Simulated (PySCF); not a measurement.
**C₄H₇Ga: NMR shifts and electronic excitations at several levels of theory**

How much do the NMR shifts and electronic excitations of C₄H₇Ga (`C[C@@H]1C=[C]1[GaH2]`) depend on the level of theory, and what does each level cost?

The runs use PySCF 2.14.0, with density-fitted response routines of our own; the level of theory stands in each step. All values are computed, except where a source is named. Atoms count from 0, in the outputs and in this text.

### 1 Starting geometry

12 atoms, charge 0, multiplicity 1; geometry from: GFN2-xTB. The atoms were then displaced at random by about 0.01 Å, so the start is not that level's minimum.

Bonds of the start (Å): C0–C1 1.48, C1–C2 1.47, C2–C3 1.35, C3–Ga4 1.94, C3–C1 1.57, C0–H5 1.10, C0–H6 1.10, C0–H7 1.09, C1–H8 1.07, C2–H9 1.08, Ga4–H10 1.55, Ga4–H11 1.59.

### 2 Geometry optimisation at PBE0-D3(BJ)/def2-SVP

Job settings and geometry (Å):

```
{"job": {"xc": "PBE0", "basis": "def2-SVP", "d3": "d3bj", "grid": 1, "shake": 0.01, "kind": "geom"}, "charge": 0, "multiplicity": 1}
C     -1.491000     0.761690    -0.504890
C     -0.864820    -0.518930    -0.100180
C     -0.339600    -0.687180     1.265390
C      0.639030    -0.517980     0.347600
Ga     2.474520    -0.178780    -0.164910
H     -1.008920     1.632370    -0.036550
H     -1.447100     0.912950    -1.589230
H     -2.545680     0.809570    -0.221180
H     -1.258930    -1.379940    -0.594710
H     -0.593820    -0.847250     2.300960
H      2.953970    -0.354480    -1.628760
H      3.522040     0.339680     0.917430
```

Run with:

```bash
$ OMP_NUM_THREADS=1 python probes_run.py task.json out
```

One launch serves the whole session: the jobs run in the order shown.

Standard output:

```text
step   0  E = -2080.58344139  max force = 0.043036
step   1  E = -2080.58806784  max force = 0.005718
step   2  E = -2080.58825223  max force = 0.003442
step   3  E = -2080.58840082  max force = 0.002980
step   4  E = -2080.58857420  max force = 0.004091
step   5  E = -2080.58869429  max force = 0.003331
step   6  E = -2080.58876556  max force = 0.002123
step   7  E = -2080.58881234  max force = 0.001645
step   8  E = -2080.58883868  max force = 0.001065
step   9  E = -2080.58885809  max force = 0.001015
step  10  E = -2080.58887153  max force = 0.000592
step  11  E = -2080.58887856  max force = 0.000569
step  12  E = -2080.58888158  max force = 0.000534
step  13  E = -2080.58888430  max force = 0.000557
step  14  E = -2080.58888854  max force = 0.000556
step  15  E = -2080.58889411  max force = 0.000786
step  16  E = -2080.58890070  max force = 0.000882
step  17  E = -2080.58890730  max force = 0.000655
step  18  E = -2080.58891062  max force = 0.000454
step  19  E = -2080.58891189  max force = 0.000251
optimisation converged
```

Wall time 2.1 min (1 thread of Arm Neoverse V1, shared host); peak memory 0.52 GiB.

Step by step:

```csv
step,energy from step 0 (eV),largest force component (eV/Å)
0,0.0000,2.2130
1,-0.1259,0.2940
2,-0.1309,0.1770
3,-0.1350,0.1532
4,-0.1397,0.2104
5,-0.1429,0.1713
6,-0.1449,0.1092
7,-0.1462,0.0846
8,-0.1469,0.0548
9,-0.1474,0.0522
10,-0.1478,0.0304
11,-0.1480,0.0293
12,-0.1480,0.0275
13,-0.1481,0.0286
14,-0.1482,0.0286
15,-0.1484,0.0404
16,-0.1486,0.0454
17,-0.1487,0.0337
18,-0.1488,0.0233
19,-0.1489,0.0129
```

Distances of close pairs at the start and the end, largest changes first:

```
   bond  before (Å)  after (Å)  change (Å)
  C1–C3       1.569      1.528      -0.041
  C2–C3       1.352      1.313      -0.039
  C1–H8       1.068      1.103      +0.035
  C0–C1       1.482      1.511      +0.030
Ga4–H11       1.593      1.569      -0.024
Ga4–H10       1.550      1.568      +0.017
  C2–H9       1.078      1.089      +0.011
  C0–H7       1.093      1.103      +0.010
```

The end geometry stands in the next job.

```
                         at the end point                value
  point group (found at 0.08 Å tolerance)                   C1
rotational constants (GHz, main isotopes)  8.702, 1.481, 1.325
                        dipole moment (D)                 0.62
```

### 3 Shielding tensors: PBE0/6-31G*

Job settings and geometry (Å):

```
{"job": {"kind": "nmr", "xc": "PBE0", "basis": "6-31G*", "pop": true}, "charge": 0, "multiplicity": 1}
C     -1.566615     0.719057    -0.563400
C     -0.831683    -0.482800    -0.015956
C     -0.228934    -0.497092     1.335550
C      0.647979    -0.424810     0.360664
Ga     2.489810    -0.223777    -0.188065
H     -1.160772     1.653397    -0.145044
H     -1.477875     0.772587    -1.661076
H     -2.641838     0.678579    -0.321488
H     -1.203273    -1.438724    -0.421720
H     -0.415864    -0.490091     2.408664
H      2.807486     0.245220    -1.649673
H      3.621198    -0.538312     0.852277
```

With the program's defaults for keys left out, this is: GIAO PBE0/6-31G* NMR shielding, non-relativistic, gas phase.

Standard output:

```text
coarse grid: 45440 points
cycle   1  E = -2080.5945457168  dE =  3.890e-02  |g| = 5.772e-01  |ddm| = 3.308e+00
cycle   2  E = -2080.5600647605  dE =  3.448e-02  |g| = 7.466e-01  |ddm| = 1.237e+00
cycle   3  E = -2080.6538871220  dE = -9.382e-02  |g| = 3.651e-02  |ddm| = 7.547e-01
cycle   4  E = -2080.6541256207  dE = -2.385e-04  |g| = 2.069e-02  |ddm| = 5.776e-02
cycle   5  E = -2080.6542294368  dE = -1.038e-04  |g| = 3.405e-03  |ddm| = 2.079e-02
cycle   6  E = -2080.6542314815  dE = -2.045e-06  |g| = 2.087e-03  |ddm| = 4.718e-03
final grid: 95728 points
cycle   7  E = -2080.6542806961  dE =  2.989e-06  |g| = 3.995e-03  |ddm| = 5.096e-03
cycle   8  E = -2080.6542685912  dE =  1.210e-05  |g| = 7.919e-03  |ddm| = 1.021e-02
cycle   9  E = -2080.6542847645  dE = -1.617e-05  |g| = 2.140e-04  |ddm| = 6.881e-03
cycle  10  E = -2080.6542847745  dE = -1.002e-08  |g| = 1.745e-05  |ddm| = 1.818e-04
cycle  11  E = -2080.6542847746  dE = -7.640e-11  |g| = 4.159e-06  |ddm| = 2.196e-05
converged SCF energy = -2080.6542847746

GIAO shielding tensors (ppm)
atom      isotropic    diamagn.    paramagn.     s11        s22        s33       span
  0 C      169.304     248.645     -79.341    146.676    165.299    195.938     49.261
  1 C      178.699     249.073     -70.374    132.378    154.663    249.055    116.677
  2 C       51.270     262.421    -211.151    -91.666     66.240    179.235    270.902
  3 C       63.122     240.909    -177.786    -69.341     61.603    197.104    266.445
  4 Ga    1448.684    2643.117   -1194.433   1303.869   1457.213   1584.971    281.102
  5 H       31.959      30.286       1.673     29.063     29.955     36.860      7.797
  6 H       30.297      29.764       0.532     26.581     28.861     35.448      8.867
  7 H       30.514      29.195       1.320     26.701     28.688     36.154      9.452
  8 H       30.203      29.466       0.737     24.194     27.930     38.486     14.292
  9 H       23.717      29.345      -5.627     19.645     25.532     25.975      6.331
 10 H       25.239      28.803      -3.564     19.587     20.893     35.237     15.649
 11 H       25.160      28.030      -2.870     19.775     21.000     34.705     14.930
```

Wall time 10 s (1 thread of Arm Neoverse V1, shared host); peak memory 0.58 GiB.

The references, computed at this level on geometries of the same kind, shield at (ppm): 1H TMS 31.96, 13C TMS 194.1, 71Ga GaH4- 1880. Their shielding less the atom's gives the shift. The references are single molecules in the gas phase. Shifts against hydride references such as AlH4− lie on their own scale. Atoms listed in one row are averaged.

```csv
atoms,environment,σ (ppm),δ (ppm)
C2,alkene CH,51.3,142.9
C3,fully substituted alkene carbon,63.1,131.0
C0,methyl carbon,169.3,24.8
C1,three-membered-ring carbon,178.7,15.4
H9,hydrogen on an alkene CH,23.72,8.25
"H10, H11",hydrogen on a Ga bonded to C,25.20,6.76
H8,hydrogen on a three-membered-ring carbon,30.20,1.76
"H5, H6, H7",hydrogen on a methyl carbon,30.92,1.04
Ga4,"Ga bonded to C, 2 H",1449,431
```

The run also stored atomic charges by several schemes (e):

| atoms | Mulliken | IAO | Hirshfeld | ESP fit |
| --- | --- | --- | --- | --- |
| C0 | -0.53 | -0.42 | -0.11 | -0.43 |
| C1 | -0.18 | -0.10 | -0.04 | 0.10 |
| C2 | -0.13 | -0.11 | -0.03 | -0.22 |
| C3 | 0.08 | -0.29 | -0.16 | -0.23 |
| Ga4 | -0.18 | 0.50 | 0.38 | 0.57 |

Mayer bond orders: C0–C1 1.00, C1–C2 0.98, C2–C3 1.72, C3–Ga4 1.08, C3–C1 0.89.

Ring of atoms C1, C2, C3: NICS(0) -27.8, NICS(1) -7.5, NICS(1)zz -15.0 ppm (means of both faces).

In rings of three or four atoms NICS is ruled by the nearby σ bonds, so it says little on aromaticity.

### 4 Nuclear shieldings: PBE0/def2-SVP

Same as in step 3 but for these lines:

```diff
@@ -1,2 +1,2 @@
-{"job": {"kind": "nmr", "xc": "PBE0", "basis": "6-31G*", "pop": true}, "charge": 0, "multiplicity": 1}
+{"job": {"kind": "nmr", "xc": "PBE0", "basis": "def2-SVP", "pop": true}, "charge": 0, "multiplicity": 1}
 C     -1.566615     0.719057    -0.563400
```

Method: GIAO PBE0/def2-SVP NMR shielding, non-relativistic, gas phase.

Standard output:

```text
coarse grid: 45440 points
cycle   1  E = -2080.5273045716  dE = -1.162e-02  |g| = 5.430e-01  |ddm| = 3.577e+00
cycle   2  E = -2080.5001331083  dE =  2.717e-02  |g| = 6.831e-01  |ddm| = 1.083e+00
cycle   3  E = -2080.5808969529  dE = -8.076e-02  |g| = 3.578e-02  |ddm| = 6.363e-01
cycle   4  E = -2080.5811194973  dE = -2.225e-04  |g| = 2.165e-02  |ddm| = 5.771e-02
cycle   5  E = -2080.5812263390  dE = -1.068e-04  |g| = 5.950e-03  |ddm| = 2.405e-02
cycle   6  E = -2080.5812335507  dE = -7.212e-06  |g| = 2.921e-03  |ddm| = 8.413e-03
final grid: 95728 points
cycle   7  E = -2080.5812662792  dE =  5.629e-06  |g| = 5.482e-03  |ddm| = 7.889e-03
cycle   8  E = -2080.5812434792  dE =  2.280e-05  |g| = 1.083e-02  |ddm| = 1.558e-02
cycle   9  E = -2080.5812740748  dE = -3.060e-05  |g| = 4.274e-04  |ddm| = 1.046e-02
cycle  10  E = -2080.5812741207  dE = -4.591e-08  |g| = 2.478e-05  |ddm| = 4.108e-04
cycle  11  E = -2080.5812741208  dE = -1.492e-10  |g| = 8.306e-06  |ddm| = 3.528e-05
converged SCF energy = -2080.5812741208

GIAO shielding tensors (ppm)
atom      isotropic    diamagn.    paramagn.     s11        s22        s33       span
  0 C      169.734     244.216     -74.482    146.310    166.928    195.966     49.656
  1 C      179.080     248.646     -69.566    131.377    155.988    249.875    118.498
  2 C       46.865     255.277    -208.412   -102.881     62.801    180.674    283.555
  3 C       58.736     248.616    -189.880    -78.474     54.999    199.683    278.157
  4 Ga    1386.004    2636.484   -1250.480   1174.777   1404.860   1578.375    403.598
  5 H       31.527      30.238       1.289     28.596     29.412     36.572      7.976
  6 H       29.726      29.340       0.386     25.936     28.168     35.075      9.139
  7 H       29.897      27.948       1.948     25.981     27.843     35.866      9.885
  8 H       29.827      30.160      -0.333     23.448     27.593     38.441     14.993
  9 H       22.791      31.981      -9.190     17.889     24.967     25.515      7.626
 10 H       25.116      28.175      -3.059     20.008     20.728     34.612     14.603
 11 H       25.036      27.635      -2.598     20.154     20.895     34.060     13.906
```

Wall time 12 s (1 thread of Arm Neoverse V1, shared host); peak memory 0.63 GiB.

In short: δ C2 146.9, C3 135.0, C0 24.0, C1 14.6, H9 8.55, H10 6.27 ppm (means over like atoms).

### 5 Nuclear shieldings: PBE0/def2-TZVP

Same as in step 4 but for these lines:

```diff
@@ -1,2 +1,2 @@
-{"job": {"kind": "nmr", "xc": "PBE0", "basis": "def2-SVP", "pop": true}, "charge": 0, "multiplicity": 1}
+{"job": {"kind": "nmr", "xc": "PBE0", "basis": "def2-TZVP", "pop": true}, "charge": 0, "multiplicity": 1}
 C     -1.566615     0.719057    -0.563400
```

With the program's defaults for keys left out, this is: GIAO PBE0/def2-TZVP NMR shielding, non-relativistic, gas phase.

Standard output:

```text
coarse grid: 45440 points
cycle   1  E = -2080.9119106303  dE =  4.164e-02  |g| = 7.982e-01  |ddm| = 2.668e+00
cycle   2  E = -2080.8500420524  dE =  6.187e-02  |g| = 1.077e+00  |ddm| = 1.166e+00
cycle   3  E = -2080.9907936740  dE = -1.408e-01  |g| = 4.522e-02  |ddm| = 7.207e-01
cycle   4  E = -2080.9910873953  dE = -2.937e-04  |g| = 3.194e-02  |ddm| = 6.214e-02
cycle   5  E = -2080.9913260514  dE = -2.387e-04  |g| = 7.108e-03  |ddm| = 2.456e-02
cycle   6  E = -2080.9913350262  dE = -8.975e-06  |g| = 3.601e-03  |ddm| = 7.206e-03
cycle   7  E = -2080.9913383471  dE = -3.321e-06  |g| = 5.202e-04  |ddm| = 3.363e-03
final grid: 95728 points
cycle   8  E = -2080.9913407387  dE =  7.809e-08  |g| = 8.174e-04  |ddm| = 3.599e-03
cycle   9  E = -2080.9913403526  dE =  3.860e-07  |g| = 1.503e-03  |ddm| = 1.717e-03
cycle  10  E = -2080.9913408904  dE = -5.377e-07  |g| = 1.360e-04  |ddm| = 1.160e-03
cycle  11  E = -2080.9913408949  dE = -4.514e-09  |g| = 1.715e-05  |ddm| = 1.144e-04
cycle  12  E = -2080.9913408949  dE = -7.003e-11  |g| = 2.570e-06  |ddm| = 1.797e-05
converged SCF energy = -2080.9913408949

GIAO shielding tensors (ppm)
atom      isotropic    diamagn.    paramagn.     s11        s22        s33       span
  0 C      160.736     245.419     -84.683    134.472    157.010    190.726     56.254
  1 C      169.780     244.896     -75.116    121.108    144.030    244.201    123.093
  2 C       32.151     262.184    -230.033   -126.860     50.199    173.114    299.974
  3 C       45.131     248.914    -203.784   -100.446     40.836    195.002    295.449
  4 Ga    1267.543    2642.144   -1374.602   1056.671   1272.844   1473.113    416.442
  5 H       31.536      30.218       1.318     28.797     29.447     36.365      7.568
  6 H       29.749      29.832      -0.083     26.013     28.293     34.940      8.927
  7 H       29.886      29.115       0.771     26.037     27.939     35.683      9.645
  8 H       29.729      30.736      -1.006     23.682     27.496     38.010     14.328
  9 H       22.727      29.986      -7.259     17.698     25.044     25.441      7.743
 10 H       25.245      27.914      -2.669     20.315     20.869     34.550     14.235
 11 H       25.166      27.418      -2.251     20.420     21.057     34.022     13.601
```

Run time: 29 s. Hardware: 1 thread of Arm Neoverse V1, shared host; peak memory 0.96 GiB.

This run: δ C2 154.5, C3 141.5, C0 25.9, C1 16.9, H9 8.75, H10 6.28 ppm (means over like atoms).

### 6 NMR shieldings: PBE0/cc-pVDZ

Same as in step 5 but for these lines:

```diff
@@ -1,2 +1,2 @@
-{"job": {"kind": "nmr", "xc": "PBE0", "basis": "def2-TZVP", "pop": true}, "charge": 0, "multiplicity": 1}
+{"job": {"kind": "nmr", "xc": "PBE0", "basis": "cc-pVDZ", "pop": true}, "charge": 0, "multiplicity": 1}
 C     -1.566615     0.719057    -0.563400
```

With the program's defaults for keys left out, this is: GIAO PBE0/cc-pVDZ NMR shielding, non-relativistic, gas phase.

Standard output:

```text
coarse grid: 45440 points
cycle   1  E = -2080.8696226038  dE =  6.509e-02  |g| = 3.812e-01  |ddm| = 6.577e+00
cycle   2  E = -2080.8563706957  dE =  1.325e-02  |g| = 4.379e-01  |ddm| = 1.923e+00
cycle   3  E = -2080.9114044919  dE = -5.503e-02  |g| = 4.893e-02  |ddm| = 1.030e+00
cycle   4  E = -2080.9119537984  dE = -5.493e-04  |g| = 2.157e-02  |ddm| = 1.167e-01
cycle   5  E = -2080.9120468853  dE = -9.309e-05  |g| = 1.022e-02  |ddm| = 4.802e-02
cycle   6  E = -2080.9120735010  dE = -2.662e-05  |g| = 2.447e-03  |ddm| = 1.687e-02
cycle   7  E = -2080.9120749494  dE = -1.448e-06  |g| = 4.318e-04  |ddm| = 4.414e-03
final grid: 95728 points
cycle   8  E = -2080.9121217817  dE =  1.746e-08  |g| = 5.372e-04  |ddm| = 2.467e-03
cycle   9  E = -2080.9121216670  dE =  1.146e-07  |g| = 8.531e-04  |ddm| = 2.446e-03
cycle  10  E = -2080.9121218550  dE = -1.880e-07  |g| = 1.350e-04  |ddm| = 1.411e-03
cycle  11  E = -2080.9121218595  dE = -4.507e-09  |g| = 1.800e-05  |ddm| = 2.119e-04
cycle  12  E = -2080.9121218596  dE = -9.186e-11  |g| = 2.367e-06  |ddm| = 4.022e-05
converged SCF energy = -2080.9121218596

GIAO shielding tensors (ppm)
atom      isotropic    diamagn.    paramagn.     s11        s22        s33       span
  0 C      171.130     245.424     -74.293    146.750    167.846    198.795     52.045
  1 C      179.038     247.833     -68.795    131.599    156.069    249.446    117.847
  2 C       48.671     258.782    -210.111    -99.815     63.519    182.309    282.123
  3 C       60.148     243.782    -183.634    -74.654     55.615    199.484    274.137
  4 Ga    1462.949    2639.396   -1176.446   1271.951   1458.965   1657.933    385.982
  5 H       31.390      30.513       0.876     28.618     29.250     36.301      7.683
  6 H       29.609      29.424       0.185     25.887     28.114     34.827      8.939
  7 H       29.771      28.062       1.709     25.946     27.794     35.572      9.626
  8 H       29.697      30.226      -0.529     23.546     27.430     38.115     14.569
  9 H       22.645      31.449      -8.804     17.770     24.846     25.320      7.550
 10 H       25.012      28.505      -3.494     19.823     20.620     34.592     14.769
 11 H       24.907      27.884      -2.977     19.932     20.752     34.037     14.105
```

Run time: 12 s. Hardware: 1 thread of Arm Neoverse V1, shared host; peak memory 0.68 GiB.

This run: δ C2 148.1, C3 136.6, C0 25.6, C1 17.7, H9 8.64, H10 6.33 ppm (means over like atoms).

### 7 NMR shieldings: PBE0/cc-pVTZ

Same as in step 6 but for these lines:

```diff
@@ -1,2 +1,2 @@
-{"job": {"kind": "nmr", "xc": "PBE0", "basis": "cc-pVDZ", "pop": true}, "charge": 0, "multiplicity": 1}
+{"job": {"kind": "nmr", "xc": "PBE0", "basis": "cc-pVTZ", "pop": true}, "charge": 0, "multiplicity": 1}
 C     -1.566615     0.719057    -0.563400
```

With the program's defaults for keys left out, this is: GIAO PBE0/cc-pVTZ NMR shielding, non-relativistic, gas phase.

Standard output:

```text
coarse grid: 45440 points
cycle   1  E = -2080.9629332936  dE =  3.914e-02  |g| = 5.612e-01  |ddm| = 8.830e+00
cycle   2  E = -2080.9309831553  dE =  3.195e-02  |g| = 6.725e-01  |ddm| = 5.751e+00
cycle   3  E = -2081.0236249325  dE = -9.264e-02  |g| = 5.894e-02  |ddm| = 3.667e+00
cycle   4  E = -2081.0243979966  dE = -7.731e-04  |g| = 2.763e-02  |ddm| = 1.954e-01
cycle   5  E = -2081.0245624267  dE = -1.644e-04  |g| = 4.044e-03  |ddm| = 8.861e-02
cycle   6  E = -2081.0245651193  dE = -2.693e-06  |g| = 2.820e-03  |ddm| = 1.360e-02
final grid: 95728 points
cycle   7  E = -2081.0245533615  dE =  5.183e-06  |g| = 5.324e-03  |ddm| = 1.291e-02
cycle   8  E = -2081.0245322056  dE =  2.116e-05  |g| = 1.058e-02  |ddm| = 2.416e-02
cycle   9  E = -2081.0245604811  dE = -2.828e-05  |g| = 4.765e-04  |ddm| = 1.660e-02
cycle  10  E = -2081.0245605386  dE = -5.749e-08  |g| = 3.011e-05  |ddm| = 1.080e-03
cycle  11  E = -2081.0245605388  dE = -2.010e-10  |g| = 5.194e-06  |ddm| = 1.273e-04
converged SCF energy = -2081.0245605388

GIAO shielding tensors (ppm)
atom      isotropic    diamagn.    paramagn.     s11        s22        s33       span
  0 C      161.513     243.536     -82.022    135.633    157.705    191.201     55.568
  1 C      170.268     245.074     -74.806    122.064    144.724    244.014    121.950
  2 C       33.863     258.433    -224.570   -122.984     51.140    173.432    296.416
  3 C       47.161     238.719    -191.558    -96.917     43.148    195.252    292.169
  4 Ga    1347.881    2638.535   -1290.654   1155.601   1353.241   1534.801    379.200
  5 H       31.362      29.618       1.744     28.604     29.204     36.278      7.675
  6 H       29.545      29.384       0.161     25.743     28.054     34.839      9.096
  7 H       29.694      28.894       0.800     25.789     27.711     35.583      9.793
  8 H       29.580      29.607      -0.026     23.431     27.309     38.000     14.569
  9 H       22.544      30.005      -7.462     17.511     24.825     25.296      7.785
 10 H       25.192      28.314      -3.122     20.266     20.792     34.519     14.253
 11 H       25.102      27.921      -2.819     20.357     20.974     33.975     13.618
```

Run time: 40 s. Hardware: 1 thread of Arm Neoverse V1, shared host; peak memory 1 GiB.

In short: δ C2 153.4, C3 140.1, C0 25.8, C1 17.0, H9 8.75, H10 6.14 ppm (means over like atoms).

### 8 NMR shieldings: PBE0/aug-cc-pVDZ

Same as in step 7 but for these lines:

```diff
@@ -1,2 +1,2 @@
-{"job": {"kind": "nmr", "xc": "PBE0", "basis": "cc-pVTZ", "pop": true}, "charge": 0, "multiplicity": 1}
+{"job": {"kind": "nmr", "xc": "PBE0", "basis": "aug-cc-pVDZ", "pop": true}, "charge": 0, "multiplicity": 1}
 C     -1.566615     0.719057    -0.563400
```

Method: GIAO PBE0/aug-cc-pVDZ NMR shielding, non-relativistic, gas phase.

Standard output:

```text
coarse grid: 45440 points
cycle   1  E = -2080.8746818277  dE =  5.860e-02  |g| = 3.995e-01  |ddm| = 9.297e+00
cycle   2  E = -2080.8568610679  dE =  1.782e-02  |g| = 4.691e-01  |ddm| = 3.694e+00
cycle   3  E = -2080.9188737050  dE = -6.201e-02  |g| = 5.506e-02  |ddm| = 1.706e+00
cycle   4  E = -2080.9195887888  dE = -7.151e-04  |g| = 2.207e-02  |ddm| = 2.364e-01
cycle   5  E = -2080.9196811058  dE = -9.232e-05  |g| = 1.107e-02  |ddm| = 6.789e-02
cycle   6  E = -2080.9197124190  dE = -3.131e-05  |g| = 2.563e-03  |ddm| = 2.760e-02
cycle   7  E = -2080.9197139927  dE = -1.574e-06  |g| = 4.986e-04  |ddm| = 7.289e-03
final grid: 95728 points
cycle   8  E = -2080.9197607222  dE =  7.460e-09  |g| = 6.214e-04  |ddm| = 1.538e-02
cycle   9  E = -2080.9197605764  dE =  1.458e-07  |g| = 9.716e-04  |ddm| = 4.325e-03
cycle  10  E = -2080.9197608175  dE = -2.411e-07  |g| = 1.601e-04  |ddm| = 2.384e-03
cycle  11  E = -2080.9197608238  dE = -6.313e-09  |g| = 1.974e-05  |ddm| = 3.776e-04
cycle  12  E = -2080.9197608239  dE = -1.137e-10  |g| = 3.024e-06  |ddm| = 6.673e-05
converged SCF energy = -2080.9197608239

GIAO shielding tensors (ppm)
atom      isotropic    diamagn.    paramagn.     s11        s22        s33       span
  0 C      170.002     232.629     -62.627    145.129    166.547    198.329     53.201
  1 C      177.721     193.386     -15.665    131.057    153.547    248.558    117.500
  2 C       49.237     260.860    -211.622    -98.930     62.949    183.693    282.624
  3 C       58.865     236.677    -177.812    -75.029     52.049    199.575    274.604
  4 Ga    1434.051    2641.520   -1207.469   1246.061   1431.525   1624.566    378.505
  5 H       31.404      30.961       0.443     28.650     29.288     36.274      7.625
  6 H       29.561      28.620       0.941     25.840     28.078     34.765      8.925
  7 H       29.679      27.318       2.361     25.829     27.700     35.507      9.677
  8 H       29.573      30.854      -1.281     23.386     27.383     37.949     14.563
  9 H       22.624      32.350      -9.726     17.617     24.872     25.382      7.764
 10 H       25.025      28.245      -3.220     19.967     20.648     34.461     14.494
 11 H       24.941      28.011      -3.070     20.098     20.817     33.909     13.811
```

Wall time 25 s (1 thread of Arm Neoverse V1, shared host); peak memory 0.93 GiB.

In short: δ C2 145.9, C3 136.3, C0 25.1, C1 17.4, H9 8.77, H10 6.41 ppm (means over like atoms).

(Continued in part 2 of 2.)
